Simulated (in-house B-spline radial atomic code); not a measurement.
# Ce⁵⁷⁺: numerical settings, good and bad

Which of these inputs for Ce⁵⁷⁺ still give the converged answer?

Program: in-house B-spline radial atomic code version 1. Level of theory: non-relativistic BHandHLYP, spin-polarised, spherical fractional occupations, point nucleus, basis-set limit. These are calculated values, not measurements, unless marked.

### 1 What is computed

- element: cerium (Z = 58)
- charge: +57
- electrons: 1
- configuration: 1s1
- Hamiltonian: non-relativistic
- nucleus: point

Where spins are not typed, each open shell is filled with up spins first.

A run counts as converged when the orbital gradient is under the tolerance times 58 hartree (or under the basis's noise floor) and the energy moved by less than 1e-8 hartree times the root of its size. Energy differences under 5e-06 hartree are noise.

Settings of the run:

```ini
Z = 58
electrons = 1.0
configuration = 1s1
hamiltonian = nr
method = bhandhlyp
spin_polarised = True
knot_spacing = 0.22
spline_order = 8
gauss_points = 12
box_radius = 1.04
max_iterations = 70
damping = 0.5
damped_steps = 3
diis_vectors = 10
tolerance = 1e-08
start = Thomas-Fermi
```

From the earlier run of the reference: total energy -1681.920558 hartree. Levels, eight at most:

```csv
orbital,occupation,energy (eV),<r> (bohr)
1s up,1,-45586.2,0.02587
```

### 2 Knot spacing (logarithmic) 0.15; box radius 0.06; first knot 0.0517; cap on iterations 60

Changes to the settings of step 1:

```diff
@@ -6,7 +6,8 @@
 spin_polarised = True
-knot_spacing = 0.22
+knot_spacing = 0.15
 spline_order = 8
 gauss_points = 12
-box_radius = 1.04
-max_iterations = 70
+box_radius = 0.06
+first_knot = 0.0517
+max_iterations = 60
 damping = 0.5
```

On the command line:

```
$ python run_scf.py task.json out
```

task.json lists these runs, among others, and the program works through them in turn.

Results of the run (chosen fields of its result record, rounded):

```text
{
  "status": "converged",
  "warnings": ["1s up reaches the box edge"],
  "scf [iteration, energy, orbital gradient]": [
    [1, -1558.22287999, 0.0657],
    [2, -1558.22292386, 0.000128],
    [3, -1558.22292386, 6.43e-05],
    [4, -1558.22292386, 3.23e-05],
    [5, -1558.22292386, 7.9e-08]
  ],
  "energy [hartree]": {"total": -1558.22292386, "kinetic": 2207.76167603, "nuclear": -3766.18345999, "coulomb": 21.0524759665, "exact_exchange": -10.5262379833, "xc": -10.3273778839},
  "orbitals [hartree, bohr; first row names the columns]": [
    ["name", "occ", "eps", "<r>"],
    ["1s up", 1.0, -1550.4896, 0.021664]
  ],
  "sum_r [bohr^k]": {"-1": 64.9342, "1": 0.02166425, "2": 0.0005823798},
  "energy_minus_base [hartree]": 123.697634
}
```

Run time: 0.01 s. Hardware: 1 thread, shared host.

energy_minus_base is the energy less that of the reference run.

It converged, but the warnings show orbitals that are unbound or carry amplitude at the edge of the box (from a small box or a coarse basis), so the numbers can't be trusted as the atom's.

### 3 Knot spacing (logarithmic) 1; spline order 3; Gauss points an interval 16; first knot 0.0172; cap on iterations 100

Settings of the run:

```ini
Z = 58
electrons = 1.0
configuration = 1s1
hamiltonian = nr
method = bhandhlyp
spin_polarised = True
knot_spacing = 1.0
spline_order = 3
gauss_points = 16
box_radius = 1.04
first_knot = 0.0172
max_iterations = 100
damping = 0.5
damped_steps = 3
diis_vectors = 10
tolerance = 1e-08
start = Thomas-Fermi
```

Main fields:

```text
{
  "status": "converged",
  "scf [iteration, energy, orbital gradient]": [
    [1, -1638.88072138, 0.176],
    [2, -1638.88076871, 0.000657],
    [3, -1638.88076871, 0.00033],
    [4, -1638.88076871, 0.000166],
    [5, -1638.88076871, 6.28e-07],
    [6, -1638.88076871, 2.79e-10]
  ],
  "energy [hartree]": {"total": -1638.88076871, "kinetic": 1539.96471983, "nuclear": -3178.88466588, "coulomb": 17.0773701382, "exact_exchange": -8.53868506909, "xc": -8.49950772853},
  "orbitals [hartree, bohr; first row names the columns]": [
    ["name", "occ", "eps", "<r>"],
    ["1s up", 1.0, -1632.6125, 0.027703]
  ],
  "sum_r [bohr^k]": {"-1": 54.80836, "1": 0.02770282, "2": 0.001042163},
  "energy_minus_base [hartree]": 43.0397896
}
```

It took 0.02 s on 1 thread, shared host.

### 4 Knot spacing (logarithmic) 0.15; Gauss points an interval 4; cap on iterations 50

Settings of the run:

```ini
Z = 58
electrons = 1.0
configuration = 1s1
hamiltonian = nr
method = bhandhlyp
spin_polarised = True
knot_spacing = 0.15
spline_order = 8
gauss_points = 4
box_radius = 1.04
max_iterations = 50
damping = 0.5
damped_steps = 3
diis_vectors = 10
tolerance = 1e-08
start = Thomas-Fermi
```

Main fields:

```text
{
  "status": "converged",
  "scf [iteration, energy, orbital gradient]": [
    [1, -14432.1482138, 0.0998],
    [2, -14432.1648796, 0.000269],
    [3, -14432.1648796, 0.000135],
    [4, -14432.1648796, 6.79e-05],
    [5, -14432.1648796, 4.68e-07]
  ],
  "energy [hartree]": {"total": -14432.1648796, "kinetic": 663670.248045, "nuclear": -678170.509042, "coulomb": 3454.99237844, "exact_exchange": -1727.49618922, "xc": -1659.40007256},
  "orbitals [hartree, bohr; first row names the columns]": [
    ["name", "occ", "eps", "<r>"],
    ["1s up", 1.0, -13133.886, 0.00016325]
  ],
  "sum_r [bohr^k]": {"-1": 11692.59, "1": 0.0001632542, "2": 4.330574e-08},
  "energy_minus_base [hartree]": -12750.2443
}
```

Wall time 0.02 s (1 thread, shared host).

### 5 Knot spacing (logarithmic) 0.55; box radius 0.06; cap on iterations 50

Changes to the settings of step 4:

```diff
@@ -6,6 +6,6 @@
 spin_polarised = True
-knot_spacing = 0.15
+knot_spacing = 0.55
 spline_order = 8
-gauss_points = 4
-box_radius = 1.04
+gauss_points = 12
+box_radius = 0.06
 max_iterations = 50
```

Main fields:

```text
{
  "status": "converged",
  "warnings": ["1s up reaches the box edge"],
  "scf [iteration, energy, orbital gradient]": [
    [1, -1558.22302598, 0.0299],
    [2, -1558.22306994, 6.6e-05],
    [3, -1558.22306994, 3.31e-05],
    [4, -1558.22306994, 1.66e-05],
    [5, -1558.22306994, 3.82e-08]
  ],
  "energy [hartree]": {"total": -1558.22306994, "kinetic": 2207.76366393, "nuclear": -3766.18559968, "coulomb": 21.0524549641, "exact_exchange": -10.526227482, "xc": -10.3273616786},
  "orbitals [hartree, bohr; first row names the columns]": [
    ["name", "occ", "eps", "<r>"],
    ["1s up", 1.0, -1550.4898, 0.021664]
  ],
  "sum_r [bohr^k]": {"-1": 64.93423, "1": 0.02166427, "2": 0.0005823797},
  "energy_minus_base [hartree]": 123.697488
}
```

It took 0.01 s on 1 thread, shared host.

It converged, but the warnings show orbitals that are unbound or carry amplitude at the edge of the box (from a small box or a coarse basis), so the numbers can't be trusted as the atom's.

### 6 Spline order 10; Gauss points an interval 6; first knot 0.0517; cap on iterations 50

Changes to the settings of step 5:

```diff
@@ -6,6 +6,7 @@
 spin_polarised = True
-knot_spacing = 0.55
-spline_order = 8
-gauss_points = 12
-box_radius = 0.06
+knot_spacing = 0.22
+spline_order = 10
+gauss_points = 6
+box_radius = 1.04
+first_knot = 0.0517
 max_iterations = 50
```

Main fields:

```text
{
  "status": "converged",
  "scf [iteration, energy, orbital gradient]": [
    [1, -1682.0146188, 0.138],
    [2, -1682.01475802, 0.000563],
    [3, -1682.01475802, 0.000283],
    [4, -1682.01475802, 0.000142],
    [5, -1682.01475802, 6.23e-07],
    [6, -1682.01475802, 3.17e-10]
  ],
  "energy [hartree]": {"total": -1682.01475802, "kinetic": 1682.84103936, "nuclear": -3364.9414267, "coulomb": 18.1299102676, "exact_exchange": -9.0649551338, "xc": -8.97932581493},
  "orbitals [hartree, bohr; first row names the columns]": [
    ["name", "occ", "eps", "<r>"],
    ["1s up", 1.0, -1675.3518, 0.025871]
  ],
  "sum_r [bohr^k]": {"-1": 58.01623, "1": 0.02587105, "2": 0.0008923511},
  "energy_minus_base [hartree]": -0.0941997464
}
```

Run time: 0.02 s. Hardware: 1 thread, shared host.

### 7 Another Hamiltonian or method

Settings of the run:

```ini
Z = 58
electrons = 1.0
configuration = 1s1
hamiltonian = dirac
method = hf
spin_polarised = True
nucleus = fermi
rms_radius = 4.8771
mass_number = 140
atomic_mass = 139.905448433
speed_of_light = 137.035999084
knot_spacing = 0.22
spline_order = 8
gauss_points = 12
box_radius = 1.04
max_iterations = 70
damping = 0.5
damped_steps = 3
diis_vectors = 10
tolerance = 1e-08
start = Thomas-Fermi
```

Main fields:

```text
{
  "status": "refused",
  "warnings": ["error: spin polarisation is not served with the Dirac Hamiltonian"]
}
```

The program refused this input: this program has no spin polarisation with the Dirac Hamiltonian. To mend it, switch it off, or take X2C.

### 8 Results

| run | outcome | iterations | energy less the reference (hartree) |
| --- | --- | --- | --- |
| reference | converged | 5 | 0 |
| knot spacing (logarithmic) 0.15; box radius 0.06; first knot 0.0517; cap on iterations 60 | converged | 5 | +124 |
| knot spacing (logarithmic) 1; spline order 3; Gauss points an interval 16; first knot 0.0172; cap on iterations 100 | converged | 6 | +43 |
| knot spacing (logarithmic) 0.15; Gauss points an interval 4; cap on iterations 50 | converged | 5 | -1.28e+04 |
| knot spacing (logarithmic) 0.55; box radius 0.06; cap on iterations 50 | converged | 5 | +124 |
| spline order 10; Gauss points an interval 6; first knot 0.0517; cap on iterations 50 | converged | 6 | -0.0942 |
| Another Hamiltonian or method | refused | - | - |

What this shows: Of 6 changed inputs, 5 converged to another value and 1 met a refusal. The worst converged miss is -1.28e+04 hartree (knot spacing (logarithmic) 0.15; Gauss points an interval 4; cap on iterations 50): that the iterations converge says nothing of the basis, the quadrature or the box.
